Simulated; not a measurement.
# A two-dimensional sheet of HfSeS of the 1H type: thickness against lattice constant, part 4 of 4

Aim: map the energy of a two-dimensional sheet of HfSeS of the 1H type (3 atoms in the cell) over two coordinates, and find its wells, ridges and stiffness.

DFT PBE+D3(BJ), scalar-relativistic, plane waves, PAW. Earlier steps stand in the parts before.

## 8. Point (3.791 Å, 3.165 Å)

input.yaml reads:

```yaml
crystal:
  lattice:
    - [3.791, 0.0, 0.0]
    - [-1.8955, 3.2831023057, 0.0]
    - [0.0, 0.0, 32.0]
  atoms:
    - { symbol: Hf, position: [0.0, 0.0, 0.5023207368] }
    - { symbol: S, position: [0.3333333333, 0.6666666667, 0.5482457479] }
    - { symbol: Se, position: [0.3333333333, 0.6666666667, 0.4493394979] }
  periodic: [true, true, false]
basis:
  ecutwfc: 420
kpoints:
  mp_grid: { grid: [9, 9, 1] }
hamiltonian:
  xc: pbe
  dispersion: d3bj
scf:
  occupations: { method: gaussian, width: 0.02 }
output:
  forces: true
  stress: true
  eigenvalues: true
```

On the command line:

```sh
> dft run input.yaml --threads 1 --pin off --max-ram 3072MiB --backend cpu --events-out ev --progress --plain --runs-dir out
```

What it wrote, shortened:

```text
Warning: RAYON_NUM_THREADS=1 ignored (pool sized by the plan → 1); use --threads N
[...]
Pseudopotentials: kind: paw
Pseudopotential: Hf, paw, valence charge 26, recommended cutoff 420 eV (normal), Hf.paw
Pseudopotential: S, paw, valence charge 6, recommended cutoff 420 eV (normal), S.paw
Pseudopotential: Se, paw, valence charge 16, recommended cutoff 420 eV (normal), Se.paw
Functional definition: PBE
[...]
Crystal: 3 atoms, lattice volume = 398.280 Å³
[...]
E sigma→0 (E₀):  -22096.766921 eV
Fermi energy:    -6.051136 eV
[...]
--- Forces (eV/Å), atoms counted from 1 ---
  atom   1  Hf    -0.00000000     0.00000000     0.15381984
  atom   2  S     -0.00000000     0.00000000    -0.14834257
  atom   3  Se    -0.00000000     0.00000000    -0.00552316
[...]
--- 2D stress c σ (N/m, compression-positive) ---
       -5.803393      -0.000000      -0.000000
       -0.000000      -5.803393       0.000000
        0.000000       0.000000       0.000000
  P = ½ c Tr σ = -5.8034 N/m
--- Band table (eV; the first three rows and the last of 12) ---
[...]
```

It took 18 s on 1 thread of Arm Neoverse V1, shared host; peak memory 0.54 GiB.

Read from this run: gap on the mesh 0.94 eV; ionisation potential 6.49 eV (top face), 6.55 eV (bottom face); electron affinity 5.55 eV (top face), 5.61 eV (bottom face).

## 9. Point (3.648 Å, 3.503 Å)

input.yaml reads:

```yaml
crystal:
  lattice:
    - [3.648, 0.0, 0.0]
    - [-1.824, 3.159260673, 0.0]
    - [0.0, 0.0, 32.0]
  atoms:
    - { symbol: Hf, position: [0.0, 0.0, 0.5026975149] }
    - { symbol: S, position: [0.3333333333, 0.6666666667, 0.5535269979] }
    - { symbol: Se, position: [0.3333333333, 0.6666666667, 0.4440582479] }
  periodic: [true, true, false]
basis:
  ecutwfc: 420
kpoints:
  mp_grid: { grid: [9, 9, 1] }
hamiltonian:
  xc: pbe
  dispersion: d3bj
scf:
  occupations: { method: gaussian, width: 0.02 }
output:
  forces: true
  stress: true
  eigenvalues: true
```

On the command line:

```sh
> dft run input.yaml --threads 1 --pin off --max-ram 3072MiB --backend cpu --events-out ev --progress --plain --runs-dir out
```

What it wrote, shortened:

```text
[...]
SCF converged after 9 iterations
Free energy (F): -22096.731031 eV
[...]
E sigma→0 (E₀):  -22096.731031 eV
Fermi energy:    -5.915889 eV
[...]
--- Forces (eV/Å), atoms counted from 1 ---
  atom   1  Hf     0.00000000    -0.00000000    -0.10552707
  atom   2  S     -0.00000000    -0.00000000    -1.72633376
  atom   3  Se     0.00000000    -0.00000000     1.83185485
[...]
--- 2D stress c σ (N/m, compression-positive) ---
       -4.041984       0.000000       0.000000
        0.000000      -4.041984       0.000000
        0.000000       0.000000       0.000000
  P = ½ c Tr σ = -4.0420 N/m
--- Band table (eV; the first three rows and the last of 12) ---
[...]
```

It took 18 s on 1 thread of Arm Neoverse V1, shared host; peak memory 0.52 GiB.

Read from this run: gap on the mesh 0.63 eV (a mesh can miss band crossings, so it may be none).

## 10. Point (3.577 Å, 2.996 Å)

input.yaml reads:

```yaml
crystal:
  lattice:
    - [3.577, 0.0, 0.0]
    - [-1.7885, 3.0977728693, 0.0]
    - [0.0, 0.0, 32.0]
  atoms:
    - { symbol: Hf, position: [0.0, 0.0, 0.5021323478] }
    - { symbol: S, position: [0.3333333333, 0.6666666667, 0.5456051229] }
    - { symbol: Se, position: [0.3333333333, 0.6666666667, 0.4519801229] }
  periodic: [true, true, false]
basis:
  ecutwfc: 420
kpoints:
  mp_grid: { grid: [9, 9, 1] }
hamiltonian:
  xc: pbe
  dispersion: d3bj
scf:
  occupations: { method: gaussian, width: 0.02 }
output:
  forces: true
  stress: true
  eigenvalues: true
```

On the command line:

```sh
> dft run input.yaml --threads 1 --pin off --max-ram 3072MiB --backend cpu --events-out ev --progress --plain --runs-dir out
```

What it wrote:

```text
[... 37 lines left out ...]
SCF 1 converged in 9 iterations: F = -22096.773138 eV  dr2 = 8.11e-9
SCF converged after 9 iterations
Free energy (F): -22096.773138 eV
Harris-Foulkes:  -22096.773138 eV  (|F-HF|=1.21e-8)
Internal energy: -22096.773138 eV  (E = F + TS)
E sigma→0 (E₀):  -22096.773138 eV
Fermi energy:    -6.006442 eV
--- Per-component energies (eV) ---
  E_band       = -1312.953187
  E_kinetic    = 653.701824
  E_local      = -135047.597791  (includes V_loc(G=0)·N_el)
  E_nonlocal   = -1811.407636
  E_hartree    = 66854.328598
  E_xc         = -503.521918
  E_vxc        = -454.619720  (∫ρ·V_xc dr)
  E_paw        = -9438.690296  (= ΣΔE_a)
  E_vpaw       = 1638.314785  (= ΣTr[D̂ρ^β])
  E_aug_tail   = -0.000596  (compensation charges beyond the density's cutoff)
  E_ewald      = 57197.180208
  E_disp       = -0.765530  (pairwise vdW)
  E_smearing   = -0.000000  (= −TS)
  E_closure    = -0.000000  (closes the sum)
  Σ components = -22096.773138   (vs F -22096.773138, Δ=0.00e0)
--- Forces (eV/Å), atoms counted from 1 ---
  atom   1  Hf     0.00000000    -0.00000000     0.32932428
  atom   2  S      0.00000000    -0.00000000     1.96349804
  atom   3  Se     0.00000000    -0.00000000    -2.29283472
  max |Σ_I F_I| component: 1.24e-5 eV/Å
--- 2D stress c σ (N/m, compression-positive) ---
        2.949473       0.000000       0.000000
        0.000000       2.949473       0.000000
        0.000000       0.000000       0.000000
  P = ½ c Tr σ = 2.9495 N/m
--- Band table (eV; the first three rows and the last of 12) ---
  k-point 0: bands = ["-68.0560", "-52.6176", "-52.6176", "-52.5699", "-52.5699", "-52.5505", "-36.7477", "-36.7182", "-36.7182", "-19.8329", "-18.2711", "-18.0140", "-18.0133", "-17.9871", "-17.9871", "-17.9658", "-17.9658", "-17.7871", "-10.9176", "-8.7368", "-8.7368", "-6.9737", "-6.9737", "-6.7008", "-3.6635", "-2.3548", "-2.3548", "-2.1889", "-1.9516"]
  k-point 1: bands = ["-68.0550", "-52.6176", "-52.6174", "-52.5699", "-52.5699", "-52.5504", "-36.7471", "-36.7414", "-36.7245", "-19.6962", "-18.2621", "-18.0167", "-18.0116", "-17.9861", "-17.9851", "-17.9664", "-17.9662", "-17.7672", "-10.7568", "-9.1416", "-8.6575", "-7.5205", "-7.1555", "-6.4960", "-4.0075", "-2.4866", "-2.1175", "-2.0344", "-1.9408"]
  k-point 2: bands = ["-68.0525", "-52.6175", "-52.6169", "-52.5700", "-52.5700", "-52.5502", "-36.8189", "-36.7404", "-36.7262", "-19.3360", "-18.2421", "-18.0249", "-18.0077", "-17.9823", "-17.9802", "-17.9670", "-17.9650", "-17.7108", "-10.4003", "-9.8787", "-8.5443", "-8.3790", "-7.4254", "-6.4912", "-4.8520", "-2.3491", "-2.2537", "-1.8528", "-1.1759"]
  k-point 11: bands = ["-68.0465", "-52.6166", "-52.6165", "-52.5704", "-52.5700", "-52.5497", "-36.9075", "-36.8599", "-36.6892", "-18.4042", "-18.1682", "-18.0457", "-18.0269", "-17.9752", "-17.9727", "-17.9722", "-17.9325", "-17.4899", "-10.4015", "-10.3241", "-9.5173", "-9.2524", "-8.2660", "-6.7964", "-4.8173", "-3.5180", "-0.7006", "-0.6334", "-0.0150"]
```

Wall time 15 s (1 thread of Arm Neoverse V1, shared host); peak memory 0.51 GiB.

From the log: gap on the mesh 0.77 eV; ionisation potential 6.30 eV (top face), 6.49 eV (bottom face); electron affinity 5.52 eV (top face), 5.72 eV (bottom face).

## 11. Point (3.577 Å, 3.165 Å)

input.yaml reads:

```yaml
crystal:
  lattice:
    - [3.577, 0.0, 0.0]
    - [-1.7885, 3.0977728693, 0.0]
    - [0.0, 0.0, 32.0]
  atoms:
    - { symbol: Hf, position: [0.0, 0.0, 0.5023207368] }
    - { symbol: S, position: [0.3333333333, 0.6666666667, 0.5482457479] }
    - { symbol: Se, position: [0.3333333333, 0.6666666667, 0.4493394979] }
  periodic: [true, true, false]
basis:
  ecutwfc: 420
kpoints:
  mp_grid: { grid: [9, 9, 1] }
hamiltonian:
  xc: pbe
  dispersion: d3bj
scf:
  occupations: { method: gaussian, width: 0.02 }
output:
  forces: true
  stress: true
  eigenvalues: true
```

On the command line:

```sh
> dft run input.yaml --threads 1 --pin off --max-ram 3072MiB --backend cpu --events-out ev --progress --plain --runs-dir out
```

What it wrote, shortened:

```text
Warning: RAYON_NUM_THREADS=1 ignored (pool sized by the plan → 1); use --threads N
[...]
[... 5 set-up lines as earlier in the session ...]
[...]
Crystal: 3 atoms, lattice volume = 354.583 Å³
[...]
E sigma→0 (E₀):  -22097.005256 eV
Fermi energy:    -6.057216 eV
[...]
--- Forces (eV/Å), atoms counted from 1 ---
  atom   1  Hf     0.00000000     0.00000000     0.08481849
  atom   2  S      0.00000000    -0.00000000     0.60504643
  atom   3  Se     0.00000000    -0.00000000    -0.68986974
[...]
--- 2D stress c σ (N/m, compression-positive) ---
        0.850108       0.000000       0.000000
        0.000000       0.850108       0.000000
        0.000000       0.000000       0.000000
  P = ½ c Tr σ = 0.8501 N/m
--- Band table (eV; the first three rows and the last of 12) ---
[...]
```

It took 15 s on 1 thread of Arm Neoverse V1, shared host; peak memory 0.5 GiB.

Read from this run: gap on the mesh 0.94 eV; ionisation potential 6.48 eV (top face), 6.57 eV (bottom face); electron affinity 5.54 eV (top face), 5.63 eV (bottom face).

## 12. Point (3.577 Å, 3.249 Å)

input.yaml reads:

```yaml
crystal:
  lattice:
    - [3.577, 0.0, 0.0]
    - [-1.7885, 3.0977728693, 0.0]
    - [0.0, 0.0, 32.0]
  atoms:
    - { symbol: Hf, position: [0.0, 0.0, 0.502414374] }
    - { symbol: S, position: [0.3333333333, 0.6666666667, 0.5495582479] }
    - { symbol: Se, position: [0.3333333333, 0.6666666667, 0.4480269979] }
  periodic: [true, true, false]
basis:
  ecutwfc: 420
kpoints:
  mp_grid: { grid: [9, 9, 1] }
hamiltonian:
  xc: pbe
  dispersion: d3bj
scf:
  occupations: { method: gaussian, width: 0.02 }
output:
  forces: true
  stress: true
  eigenvalues: true
```

On the command line:

```sh
> dft run input.yaml --threads 1 --pin off --max-ram 3072MiB --backend cpu --events-out ev --progress --plain --runs-dir out
```

What it wrote, shortened:

```text
[...]
SCF converged after 9 iterations
Free energy (F): -22097.032260 eV
[...]
E sigma→0 (E₀):  -22097.032260 eV
Fermi energy:    -6.042704 eV
[...]
--- Forces (eV/Å), atoms counted from 1 ---
  atom   1  Hf     0.00000000    -0.00000000     0.00017955
  atom   2  S      0.00000000    -0.00000000     0.00188138
  atom   3  Se     0.00000000    -0.00000000    -0.00203285
[...]
--- 2D stress c σ (N/m, compression-positive) ---
       -0.004926       0.000000       0.000000
        0.000000      -0.004926       0.000000
        0.000000       0.000000       0.000000
  P = ½ c Tr σ = -0.0049 N/m
--- Band table (eV; the first three rows and the last of 12) ---
[...]
```

Wall time 17 s (1 thread of Arm Neoverse V1, shared host); peak memory 0.5 GiB.

This gives gap on the mesh 0.92 eV; ionisation potential 6.48 eV (top face), 6.52 eV (bottom face); electron affinity 5.56 eV (top face), 5.60 eV (bottom face).

## 13. Grid point (3.720 Å, 3.249 Å)

Changes to input.yaml since step 12:

```diff
@@ -2,4 +2,4 @@
   lattice:
-    - [3.577, 0.0, 0.0]
-    - [-1.7885, 3.0977728693, 0.0]
+    - [3.72, 0.0, 0.0]
+    - [-1.86, 3.2216145021, 0.0]
     - [0.0, 0.0, 32.0]
```

On the command line:

```sh
> dft run input.yaml --threads 1 --pin off --max-ram 3072MiB --backend cpu --events-out ev --progress --plain --runs-dir out
```

What it wrote, shortened:

```text
Warning: RAYON_NUM_THREADS=1 ignored (pool sized by the plan → 1); use --threads N
[...]
[... 5 set-up lines as earlier in the session ...]
[...]
Crystal: 3 atoms, lattice volume = 383.501 Å³
[...]
E sigma→0 (E₀):  -22096.895198 eV
Fermi energy:    -6.093967 eV
[...]
--- Forces (eV/Å), atoms counted from 1 ---
  atom   1  Hf     0.00000000    -0.00000000     0.05586359
  atom   2  S      0.00000000    -0.00000000    -0.47490990
  atom   3  Se     0.00000000    -0.00000000     0.41905310
[...]
--- 2D stress c σ (N/m, compression-positive) ---
       -4.562444       0.000000       0.000000
        0.000000      -4.562444       0.000000
        0.000000       0.000000       0.000000
  P = ½ c Tr σ = -4.5624 N/m
--- Band table (eV; the first three rows and the last of 12) ---
[...]
```

Run time: 15 s. Hardware: 1 thread of Arm Neoverse V1, shared host; peak memory 0.51 GiB.

Read from this run: gap on the mesh 1.02 eV; ionisation potential 6.59 eV (top face), 6.62 eV (bottom face); electron affinity 5.57 eV (top face), 5.59 eV (bottom face).

## 14. The map

49 points were computed. Energies in meV/atom, from the lowest computed point:

| thickness: height of S2 above Se3, all heights scaled alike (Å) ↓, lattice constant a of the sheet (both vectors scaled alike) (Å) → | 3.362 | 3.434 | 3.505 | 3.577 | 3.648 | 3.720 | 3.791 |
| --- | --- | --- | --- | --- | --- | --- | --- |
| 3.503 | 130 | 85 | 66 | 73 | 100 | 148 | 211 |
| 3.418 | 112 | 57 | 32 | 33 | 56 | 100 | 161 |
| 3.334 | 110 | 46 | 14 | 9 | 27 | 66 | 123 |
| 3.249 | 128 | 54 | 13 | 0 | 12 | 46 | 98 |
| 3.165 | 166 | 81 | 31 | 9 | 14 | 41 | 88 |
| 3.080 | 229 | 131 | 69 | 37 | 34 | 54 | 95 |
| 2.996 | 316 | 203 | 129 | 86 | 73 | 85 | 119 |

On the same grid, band gap on the k-mesh (eV):

```csv
"thickness: height of S2 above Se3, all heights scaled alike (Å) ↓, lattice constant a of the sheet (both vectors scaled alike) (Å) →",3.362,3.434,3.505,3.577,3.648,3.720,3.791
3.503,0.00,0.09,0.29,0.47,0.63,0.78,0.91
3.418,0.06,0.26,0.45,0.62,0.77,0.92,1.04
3.334,0.23,0.43,0.60,0.77,0.92,1.05,1.08
3.249,0.41,0.59,0.76,0.92,1.01,1.02,1.02
3.165,0.58,0.76,0.90,0.94,0.96,0.96,0.94
3.080,0.75,0.81,0.85,0.87,0.87,0.86,0.84
2.996,0.71,0.75,0.77,0.77,0.76,0.74,0.71
```

## 15. Outcome

What follows sums up all 4 parts.

```
                              quantity                                                                               value
                          lowest point                                                                  (3.577 Å, 3.249 Å)
                highest computed point                                   (3.362 Å, 2.996 Å), 316 meV/atom above the lowest
lowest point against the relaxed sheet                                                                           +0.000 eV
           band gap on the k-mesh (eV)  0.00 at (3.362 Å, 3.503 Å) to 1.08 at (3.791 Å, 3.334 Å); 0.92 at the lowest point
                   time for all points                                                     13 min on 1 thread, shared host
```

The lowest computed point is at (3.577 Å, 3.249 Å). The highest computed point, (3.362 Å, 2.996 Å), lies 316 meV/atom above the lowest. Round the minimum the valley is somewhat tilted: raising the first coordinate shifts the best value of the second coordinate downwards (coupling k₁₂/√(k₁₁k₂₂) about 0.4). The gap on the mesh closes on part of the grid. These runs have no spin-orbit coupling; with Hf it would split and shift bands.

The gaps are Kohn-Sham values of a semilocal functional, not quasiparticle or optical gaps. Such gaps usually fall short of the measured ones.
